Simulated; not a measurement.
# Mg3SeO: from a guess to a relaxed structure, part 2 of 4

Aim: relax a trial structure of Mg3SeO and see where it ends.

DFT PBE, scalar-relativistic, plane waves, PAW. The steps go on from the part before.

## (5) Another rough relaxation

The end of the coarse run is made exact in the group found at a tolerance of 0.06 Å and reduced to its primitive cell.

Input file input.yaml:

```yaml
crystal:
  lattice:
    - [5.6080152568, 0.0, 0.0]
    - [-2.8040076284, 4.8566836772, 0.0]
    - [0.0, 0.0, 7.9394697491]
  atoms:
    - { symbol: Mg, position: [0.8243625994, 0.6487251988, 0.75] }
    - { symbol: Mg, position: [0.8243625994, 0.1756374006, 0.75] }
    - { symbol: Mg, position: [0.1756374006, 0.3512748012, 0.25] }
    - { symbol: Mg, position: [0.3512748012, 0.1756374006, 0.75] }
    - { symbol: Mg, position: [0.6487251988, 0.8243625994, 0.25] }
    - { symbol: Mg, position: [0.1756374006, 0.8243625994, 0.25] }
    - { symbol: Se, position: [0.0, 0.0, 0.0] }
    - { symbol: Se, position: [0.0, 0.0, 0.5] }
    - { symbol: O, position: [0.3333333333, 0.6666666667, 0.75] }
    - { symbol: O, position: [0.6666666667, 0.3333333333, 0.25] }
basis:
  ecutwfc: 420
kpoints:
  mp_grid: { grid: [6, 6, 2] }
hamiltonian:
  xc: pbe
scf:
  occupations: { method: gaussian, width: 0.1 }
  lower_state_search: "off"
output:
  forces: true
  stress: true
  eigenvalues: true
relax:
  adjacent_minimum: "off"
  f_tol: 0.04
  max_steps: 70
  cell: { stress_tol: 0.4 }
```

Started as:

```
> dft run input.yaml --threads 1 --pin off --max-ram 2560MiB --backend cpu --events-out ev --progress --plain --runs-dir out
```

The program printed:

```text
Warning: RAYON_NUM_THREADS=1 ignored (pool sized by the plan → 1); use --threads N
Engine: dft, x86_64-unknown-linux-gnu
Pseudopotentials: kind: paw
Pseudopotential: Mg, paw, valence charge 10, recommended cutoff 420 eV (normal), Mg.paw
Pseudopotential: Se, paw, valence charge 16, recommended cutoff 420 eV (normal), Se.paw
Pseudopotential: O, paw, valence charge 6, recommended cutoff 420 eV (normal), O.paw
Functional definition: PBE
  parameter kappa = 0.804
  parameter beta = 0.06672455060314922
  exchange = pbe_x(kappa = kappa, mu = beta*pi^2/3)
  correlation = pbe_c(beta = beta)
Crystal: 10 atoms, lattice volume = 216.242 Å³
Basis set: ecut = 420 eV, 4191 PW (Γ), exchange–correlation on 80×80×108 points (8 copies of the dense FFT grid, shifted against one another)
Bands: 63, of which v1, the nominal top of the filled ones, is band 52 counted from 1 (51 counted from 0)
Symmetry: 24 space group operations
Space group: P63/mmc (ITA 194), of the structure as read, at distance tolerance 6.0e-5 Å
k-points: 14 of 72
Non-local potential: Mg, projectors of the file, l = 0: 3, l = 1: 2, l = 2: 1
Non-local potential: Se, projectors of the file, l = 0: 2, l = 1: 2, l = 2: 3, l = 3: 1
Non-local potential: O, projectors of the file, l = 0: 2, l = 1: 2, l = 2: 1
PAW form: soft (Blöchl's): semilocal exchange-correlation on the pseudo side does not see the compensation charge
PAW one-centre angular grid: Mg, 110 points (default); XC on 64 Gauss nodes
PAW one-centre angular grid: Se, 590 points (default); XC on 64 Gauss nodes
PAW one-centre angular grid: O, 110 points (default); XC on 64 Gauss nodes
Initial density: superposition of atomic densities (neutral atoms: chi_scale 0, normalization atom), corrected by the library's trained network
Initial wavefunctions: pseudopotential atomic-orbital guess
Functional: x = pbe(κ = 0.804, μ = 0.2195149727645171), c = pbe(β = 0.06672455060314922)
SCF iter   1: F=—  HF=-23615.443215 eV  |F-HF|=—  |Δ(HF+E_count)|=         —  Δρ=5.44e-3  dr2=1.77e-1  ethr=1.77e-3  ⟨swp⟩=8.2  Hψ=4045  notcnv=0  defer=2
preconditioner: auto → Resta (q_TF=auto, 2.415 Å⁻¹)  ε∞=3.9  [insulator: Δε(μ)=1.158 eV  Ē_g=8.865 eV  σ=0.100 eV  W_gap=1.00  n_scr=54 (ndim 8)  ℏωp=15.2 eV  f_vac=0.090  D(μ)=0.00/eV (n_scr^D=0)  ε∞_Penn≈3.9]
SCF iter   2: F=—  HF=-23615.412538 eV  |F-HF|=—  |Δ(HF+E_count)|=   3.07e-2  Δρ=5.08e-3  dr2=8.17e-2  ethr=1.70e-4  ⟨swp⟩=2.0  Hψ=1171  notcnv=0  defer=48
SCF iter   3: F=—  HF=-23615.402572 eV  |F-HF|=—  |Δ(HF+E_count)|=   9.97e-3  Δρ=3.89e-3  dr2=5.08e-2  ethr=7.85e-5  ⟨swp⟩=2.0  Hψ=1122  notcnv=0  defer=48
SCF iter   4: F=—  HF=-23615.393358 eV  |F-HF|=—  |Δ(HF+E_count)|=   9.21e-3  Δρ=6.66e-4  dr2=8.86e-4  ethr=4.88e-5  ⟨swp⟩=2.0  Hψ=1019  notcnv=0  defer=48
SCF iter   5: F=—  HF=-23615.393577 eV  |F-HF|=—  |Δ(HF+E_count)|=   2.19e-4  Δρ=1.86e-4  dr2=9.04e-5  ethr=8.52e-7  ⟨swp⟩=2.0  Hψ=1225  notcnv=0  defer=69
SCF iter   6: F=—  HF=-23615.393610 eV  |F-HF|=—  |Δ(HF+E_count)|=   3.33e-5  Δρ=5.78e-5  dr2=1.01e-5  ethr=8.69e-8  ⟨swp⟩=2.0  Hψ=1457  notcnv=0  defer=69
SCF iter   7: F=—  HF=-23615.393617 eV  |F-HF|=—  |Δ(HF+E_count)|=   7.18e-6  Δρ=1.87e-5  dr2=1.07e-6  ethr=9.68e-9  ⟨swp⟩=2.0  Hψ=1271  notcnv=0  defer=69
SCF iter   8: F=-23615.393617 eV  HF=-23615.393617 eV  |F-HF|=5.54e-8  |Δ(HF+E_count)|=   3.95e-7  Δρ=4.53e-6  dr2=6.26e-8  ethr=9.62e-11  ⟨swp⟩=8.7  Hψ=4645  notcnv=0
SCF 1 converged in 8 iterations: F = -23615.393617 eV  dr2 = 6.26e-8
relax step   1: F+E_penalty+E_count = -23615.39361748 eV  Δ(F+E_penalty+E_count) = +0.000e0 eV  max|allowed force component| = 1.306e-2 eV/Å  Δτ_max = 0.0000 Å  P = +0.177 GPa  Ω = 216.242 Å³  (8 SCF iters, dr2 threshold 1.00e-7 eV, accepted)
Crystal: 10 atoms, lattice volume = 217.040 Å³
Basis set: ecut = 420 eV, 4239 PW (Γ), exchange–correlation on 80×80×108 points (8 copies of the dense FFT grid, shifted against one another)
Initial density: handed on by an earlier stage of this run
Initial wavefunctions: those handed on with the density
iter 1 solved again at ethr=1.16e-6 eV; its pass at ethr=3.10e-3 eV (dr2=1.21e-3 eV) is discarded
SCF iter   1: F=—  HF=-23615.396831 eV  |F-HF|=—  |Δ(HF+E_count)|=         —  Δρ=8.15e-4  dr2=1.11e-3  ethr=1.16e-6  ⟨swp⟩=3.0  Hψ=3878  notcnv=0
preconditioner: auto → Resta (q_TF=auto, 2.413 Å⁻¹)  ε∞=3.9  [insulator: Δε(μ)=0.861 eV  Ē_g=8.865 eV  σ=0.100 eV  W_gap=1.00  n_scr=54 (ndim 8)  ℏωp=15.1 eV  f_vac=0.095  D(μ)=0.00/eV (n_scr^D=0)  ε∞_Penn≈3.9]
SCF iter   2: F=—  HF=-23615.396751 eV  |F-HF|=—  |Δ(HF+E_count)|=   8.05e-5  Δρ=5.48e-4  dr2=6.05e-4  ethr=1.06e-6  ⟨swp⟩=2.0  Hψ=1134  notcnv=0
SCF iter   3: F=—  HF=-23615.396648 eV  |F-HF|=—  |Δ(HF+E_count)|=   1.03e-4  Δρ=3.47e-4  dr2=2.40e-4  ethr=5.82e-7  ⟨swp⟩=2.0  Hψ=1134  notcnv=0
SCF iter   4: F=—  HF=-23615.396638 eV  |F-HF|=—  |Δ(HF+E_count)|=   9.71e-6  Δρ=4.70e-5  dr2=4.60e-6  ethr=2.31e-7  ⟨swp⟩=2.0  Hψ=1002  notcnv=0
SCF iter   5: F=-23615.396643 eV  HF=-23615.396643 eV  |F-HF|=1.09e-7  |Δ(HF+E_count)|=   4.33e-6  Δρ=1.02e-5  dr2=1.41e-7  ethr=7.49e-10  ⟨swp⟩=6.7  Hψ=3781  notcnv=0
SCF 2 converged in 5 iterations: F = -23615.396643 eV  dr2 = 1.41e-7
relax step   2: F+E_penalty+E_count = -23615.39664263 eV  Δ(F+E_penalty+E_count) = -3.025e-3 eV  max|allowed force component| = 4.225e-2 eV/Å  Δτ_max = 0.0053 Å  P = +0.035 GPa  Ω = 217.040 Å³  energy of the carried Pulay correction = -7.748e-4 eV  (5 SCF iters, dr2 threshold 7.79e-7 eV, accepted)
Crystal: 10 atoms, lattice volume = 217.570 Å³
Basis set: ecut = 420 eV, 4287 PW (Γ), exchange–correlation on 80×80×108 points (8 copies of the dense FFT grid, shifted against one another)
iter 1 solved again at ethr=2.52e-7 eV; its pass at ethr=3.10e-3 eV (dr2=2.62e-4 eV) is discarded
SCF iter   1: F=—  HF=-23615.396674 eV  |F-HF|=—  |Δ(HF+E_count)|=         —  Δρ=3.51e-4  dr2=2.64e-4  ethr=2.52e-7  ⟨swp⟩=2.9  Hψ=3748  notcnv=0
preconditioner: auto → Resta (q_TF=auto, 2.412 Å⁻¹)  ε∞=3.9  [insulator: Δε(μ)=0.858 eV  Ē_g=8.851 eV  σ=0.100 eV  W_gap=1.00  n_scr=54 (ndim 8)  ℏωp=15.1 eV  f_vac=0.095  D(μ)=0.00/eV (n_scr^D=0)  ε∞_Penn≈3.9]
SCF iter   2: F=—  HF=-23615.396675 eV  |F-HF|=—  |Δ(HF+E_count)|=   1.36e-6  Δρ=2.93e-4  dr2=1.86e-4  ethr=2.52e-7  ⟨swp⟩=2.0  Hψ=1134  notcnv=0
SCF iter   3: F=—  HF=-23615.396656 eV  |F-HF|=—  |Δ(HF+E_count)|=   1.94e-5  Δρ=1.26e-4  dr2=3.20e-5  ethr=1.79e-7  ⟨swp⟩=2.0  Hψ=1134  notcnv=0
SCF iter   4: F=—  HF=-23615.396575 eV  |F-HF|=—  |Δ(HF+E_count)|=   8.07e-5  Δρ=2.99e-5  dr2=2.29e-6  ethr=3.08e-8  ⟨swp⟩=2.0  Hψ=1098  notcnv=0
SCF iter   5: F=—  HF=-23615.396577 eV  |F-HF|=—  |Δ(HF+E_count)|=   1.57e-6  Δρ=6.36e-6  dr2=1.13e-7  ethr=2.21e-9  ⟨swp⟩=2.0  Hψ=1525  notcnv=0
SCF iter   6: F=-23615.396577 eV  HF=-23615.396577 eV  |F-HF|=1.75e-8  |Δ(HF+E_count)|=   4.92e-8  Δρ=3.12e-6  dr2=1.35e-8  ethr=1.07e-10  ⟨swp⟩=4.1  Hψ=3016  notcnv=0
SCF 3 converged in 6 iterations: F = -23615.396577 eV  dr2 = 1.35e-8
relax step   3: F+E_penalty+E_count = -23615.39657685 eV  Δ(F+E_penalty+E_count) = +6.578e-5 eV  max|allowed force component| = 2.472e-2 eV/Å  Δτ_max = 0.0018 Å  P = -0.081 GPa  Ω = 217.570 Å³  energy of the carried Pulay correction = -1.236e-3 eV  (6 SCF iters, dr2 threshold 1.12e-7 eV, accepted)
Initial wavefunctions: pseudopotential atomic-orbital guess (no wavefunctions were taken with the density)
iter 1 solved again at ethr=4.44e-7 eV; its pass at ethr=3.10e-3 eV (dr2=4.61e-4 eV) is discarded
SCF iter   1: F=—  HF=-23615.395343 eV  |F-HF|=—  |Δ(HF+E_count)|=         —  Δρ=2.17e-4  dr2=3.38e-6  ethr=4.44e-7  ⟨swp⟩=3.0  Hψ=6016  notcnv=0
preconditioner: auto → Resta (q_TF=auto, 2.412 Å⁻¹)  ε∞=3.9  [insulator: Δε(μ)=0.851 eV  Ē_g=8.848 eV  σ=0.100 eV  W_gap=1.00  n_scr=54 (ndim 8)  ℏωp=15.1 eV  f_vac=0.095  D(μ)=0.00/eV (n_scr^D=0)  ε∞_Penn≈3.9]
SCF iter   2: F=—  HF=-23615.397157 eV  |F-HF|=—  |Δ(HF+E_count)|=   1.81e-3  Δρ=1.12e-4  dr2=2.64e-6  ethr=3.25e-9  ⟨swp⟩=2.0  Hψ=1134  notcnv=0
SCF iter   3: F=—  HF=-23615.397678 eV  |F-HF|=—  |Δ(HF+E_count)|=   5.21e-4  Δρ=6.25e-5  dr2=1.00e-6  ethr=2.54e-9  ⟨swp⟩=2.0  Hψ=1134  notcnv=0
SCF iter   4: F=—  HF=-23615.397889 eV  |F-HF|=—  |Δ(HF+E_count)|=   2.11e-4  Δρ=3.65e-6  dr2=1.73e-8  ethr=9.65e-10  ⟨swp⟩=2.0  Hψ=1134  notcnv=0
SCF iter   5: F=-23615.397889 eV  HF=-23615.397889 eV  |F-HF|=2.65e-9  |Δ(HF+E_count)|=   3.58e-7  Δρ=1.20e-6  dr2=4.96e-9  ethr=6.15e-12  ⟨swp⟩=6.6  Hψ=3154  notcnv=0
SCF 4 converged in 5 iterations: F = -23615.397889 eV  dr2 = 4.96e-9
relax step   4: F+E_penalty+E_count = -23615.39788892 eV  Δ(F+E_penalty+E_count) = -1.312e-3 eV  max|allowed force component| = 2.477e-2 eV/Å  Δτ_max = 0.0000 Å  P = -0.071 GPa  Ω = 217.570 Å³  stress off target by 7.84e-2 GPa  SCF on the basis re-selected at this cell (its energy is not comparable with the rows above)  (5 SCF iters)
basis re-selected at this cell: Δ(F+E_penalty+E_count) = -1.312e-3 eV, ΔP = +0.010 GPa vs the last step (what re-selecting the basis moved, of the pressure what is left beyond the Pulay correction that the steps carried, after the strain that the cell walked since its last selection, with what the two solves' SCF thresholds leave and, on support functions, any second-order correction that the steps lacked; it is no measure of the basis error at this ecutwfc). This SCF's stress stands 7.84e-2 GPa from its target on what of the cell is left free (relax.cell.stress_tol is 4.00e-1 GPa) and its largest allowed force component is 2.48e-2 eV/Å (relax.f_tol is 4.00e-2 eV/Å): within both
SCF converged after 5 iterations
Free energy (F): -23615.397889 eV
Harris-Foulkes:  -23615.397889 eV  (|F-HF|=2.65e-9)
Internal energy: -23615.397889 eV  (E = F + TS)
E sigma→0 (E₀):  -23615.397889 eV
Fermi energy:    5.262871 eV
--- Per-component energies (eV) ---
  E_band       = -3079.320776
  E_kinetic    = 1032.400271
  E_local      = -16805.899514  (includes V_loc(G=0)·N_el)
  E_nonlocal   = -522.739569
  E_hartree    = 6810.612371
  E_xc         = -528.548592
  E_vxc        = -607.038507  (∫ρ·V_xc dr)
  E_paw        = -5889.829021  (= ΣΔE_a)
  E_vpaw       = 202.723643  (= ΣTr[D̂ρ^β])
  E_aug_tail   = 0.003353  (compensation charges beyond the density's cutoff)
  E_ewald      = -7711.397188
  E_smearing   = -0.000000  (= −TS)
  E_closure    = -0.000000  (closes the sum)
  Σ components = -23615.397889   (vs F -23615.397889, Δ=0.00e0)
--- Forces (eV/Å), atoms counted from 1 ---
  atom   1  Mg    -0.00000000     0.02476524    -0.00000000
  atom   2  Mg     0.02144732    -0.01238262     0.00000000
  atom   3  Mg     0.00000000    -0.02476524     0.00000000
  atom   4  Mg    -0.02144732    -0.01238262    -0.00000000
  atom   5  Mg     0.02144732     0.01238262     0.00000000
  atom   6  Mg    -0.02144732     0.01238262    -0.00000000
  atom   7  Se     0.00000000    -0.00000000     0.00000000
  atom   8  Se     0.00000000    -0.00000000     0.00000000
  atom   9  O      0.00000000     0.00000000     0.00000000
  atom  10  O      0.00000000    -0.00000000    -0.00000000
  max |Σ_I F_I| component: 8.10e-18 eV/Å
--- Stress (GPa, compression-positive) ---
       -0.067381      -0.000000      -0.000000
        0.000000      -0.067381       0.000000
       -0.000000       0.000000      -0.078376
  P = ⅓ Tr σ = -0.0710 GPa (-0.710 kbar)
--- Band table (eV; the first three rows and the last of 14) ---
  k-point 0: bands = ["-71.0798", "-71.0798", "-71.0688", "-71.0688", "-71.0688", "-71.0688", "-42.9311", "-42.9307", "-42.9084", "-42.9084", "-42.9084", "-42.9084", "-42.8251", "-42.8251", "-42.8251", "-42.8251", "-37.8918", "-37.8918", "-37.8444", "-37.8437", "-37.8426", "-37.8426", "-37.8425", "-37.8425", "-37.8319", "-37.8319", "-37.8313", "-37.8313", "-37.7908", "-37.7907", "-37.7839", "-37.7839", "-37.7838", "-37.7838", "-10.2734", "-10.2273", "-8.7772", "-8.4091", "-1.6548", "1.1642", "1.1642", "1.3046", "1.9379", "1.9379", "2.3992", "3.1175", "3.1175", "3.5582", "3.5582", "3.6839", "3.9451", "4.6394", "5.9054", "6.8269", "6.8269", "7.4549", "9.1295", "9.1295", "9.4770", "9.5991", "9.5991", "9.6240", "9.6240"]
  k-point 1: bands = ["-71.0798", "-71.0798", "-71.0688", "-71.0688", "-71.0688", "-71.0688", "-42.9309", "-42.9309", "-42.9084", "-42.9084", "-42.9084", "-42.9084", "-42.8251", "-42.8251", "-42.8251", "-42.8251", "-37.8918", "-37.8918", "-37.8441", "-37.8441", "-37.8425", "-37.8425", "-37.8425", "-37.8425", "-37.8316", "-37.8316", "-37.8316", "-37.8316", "-37.7907", "-37.7907", "-37.7838", "-37.7838", "-37.7838", "-37.7838", "-10.2492", "-10.2492", "-8.6074", "-8.6074", "-0.5510", "-0.5510", "1.4879", "1.4879", "1.4879", "1.4879", "3.0033", "3.0033", "3.3699", "3.3699", "3.3699", "3.3699", "4.6131", "4.6131", "7.7901", "7.7901", "7.8983", "7.8983", "7.8983", "7.8983", "8.5881", "8.5881", "9.5783", "9.5783", "9.5783"]
  k-point 2: bands = ["-71.0794", "-71.0794", "-71.0692", "-71.0692", "-71.0688", "-71.0688", "-42.9311", "-42.9307", "-42.9084", "-42.9084", "-42.9084", "-42.9084", "-42.8251", "-42.8251", "-42.8251", "-42.8251", "-37.8876", "-37.8875", "-37.8438", "-37.8431", "-37.8421", "-37.8420", "-37.8398", "-37.8397", "-37.8326", "-37.8319", "-37.8319", "-37.8313", "-37.7927", "-37.7926", "-37.7887", "-37.7886", "-37.7848", "-37.7846", "-10.2623", "-10.2248", "-8.7837", "-8.4048", "-1.6492", "0.9146", "1.0765", "1.3186", "1.7690", "1.9132", "2.3327", "3.0572", "3.1416", "3.5930", "3.6297", "4.0875", "4.1526", "4.5919", "5.8343", "7.0278", "7.4287", "7.5813", "8.3750", "8.6469", "8.9915", "9.1631", "9.7697", "9.8870", "10.7573"]
  k-point 13: bands = ["-71.0774", "-71.0774", "-71.0712", "-71.0712", "-71.0688", "-71.0688", "-42.9309", "-42.9309", "-42.9084", "-42.9084", "-42.9084", "-42.9084", "-42.8251", "-42.8251", "-42.8251", "-42.8251", "-37.8667", "-37.8667", "-37.8404", "-37.8404", "-37.8402", "-37.8402", "-37.8355", "-37.8355", "-37.8316", "-37.8316", "-37.8316", "-37.8316", "-37.8024", "-37.8024", "-37.7996", "-37.7996", "-37.7949", "-37.7949", "-10.2194", "-10.2194", "-8.6120", "-8.6120", "-0.4901", "-0.4901", "0.5316", "0.5316", "1.2712", "1.2712", "3.1575", "3.1575", "3.4184", "3.4184", "4.3871", "4.3871", "4.8281", "4.8281", "7.0361", "7.0361", "8.0104", "8.0104", "8.3972", "8.3972", "9.3236", "9.3236", "9.4514", "9.4514", "11.7783"]
--- Relaxed structure (3 steps of the walk, 3 accepted, 1 SCFs on fresh bases) ---
  F+E_penalty+E_count = -23615.39788892 eV   max|allowed force component| = 2.477e-2 eV/Å   (the final SCF, on the basis selected at the relaxed cell)
  cell:  # Å, volume = 217.5703 Å³
    - [5.593002867453776, 0.0, 0.0]
    - [-2.796501433726888, 4.843682566654179, 0.0]
    - [0.0, 0.0, 8.03117304471736]
  atoms:
    - { symbol: Mg, position: [0.8247251285093048, 0.6494502570186098, 0.7500000000000001] }
    - { symbol: Mg, position: [0.8247251285093048, 0.17527487149069515, 0.7500000000000001] }
    - { symbol: Mg, position: [0.17527487149069515, 0.3505497429813903, 0.25] }
    - { symbol: Mg, position: [0.3505497429813902, 0.17527487149069515, 0.7500000000000001] }
    - { symbol: Mg, position: [0.6494502570186098, 0.8247251285093049, 0.25] }
    - { symbol: Mg, position: [0.17527487149069518, 0.8247251285093049, 0.25] }
    - { symbol: Se, position: [-3.109320928595294e-20, -3.125348781938543e-20, 0.0] }
    - { symbol: Se, position: [-3.109320928595295e-20, -3.125348781938543e-20, 0.5] }
    - { symbol: O, position: [0.3333333333333333, 0.6666666666666667, 0.7500000000000001] }
    - { symbol: O, position: [0.6666666666666667, 0.33333333333333337, 0.25] }
```

Wall time 87 s (1 thread of Intel Xeon at 2.50GHz (Skylake/Cascade Lake), shared host); peak memory 0.54 GiB.

The steps of the relaxation:

```
step  energy from step 1 (eV/cell)  largest force component (eV/Å)  pressure (GPa)  volume (Å³)
   1                        0.0000                          0.0131            0.18       216.24
   2                       -0.0030                          0.0422            0.03       217.04
   3                       -0.0030                          0.0247           -0.08       217.57
   4                       -0.0043                          0.0248           -0.07       217.57
```

Step 1 is the start. Step 4 repeats the geometry before it on a plane-wave basis chosen anew for that cell, so its energy need not be comparable with the rows above.

|  | before | after | change |
| --- | --- | --- | --- |
| a (Å) | 5.608 | 5.593 | -0.3 % |
| b (Å) | 5.608 | 5.593 | -0.3 % |
| c (Å) | 7.939 | 8.031 | +1.2 % |
| volume (Å³/atom) | 21.62 | 21.76 | +0.6 % |
| shortest distance (Å) | 2.617 | 2.630 | +0.5 % |
| space group (0.01 Å) | P6_3/mmc | P6_3/mmc | same |

Forces and stress were held to the start's 24 operations: a distortion of lower symmetry was not tested.

[end of part 2 of 4]
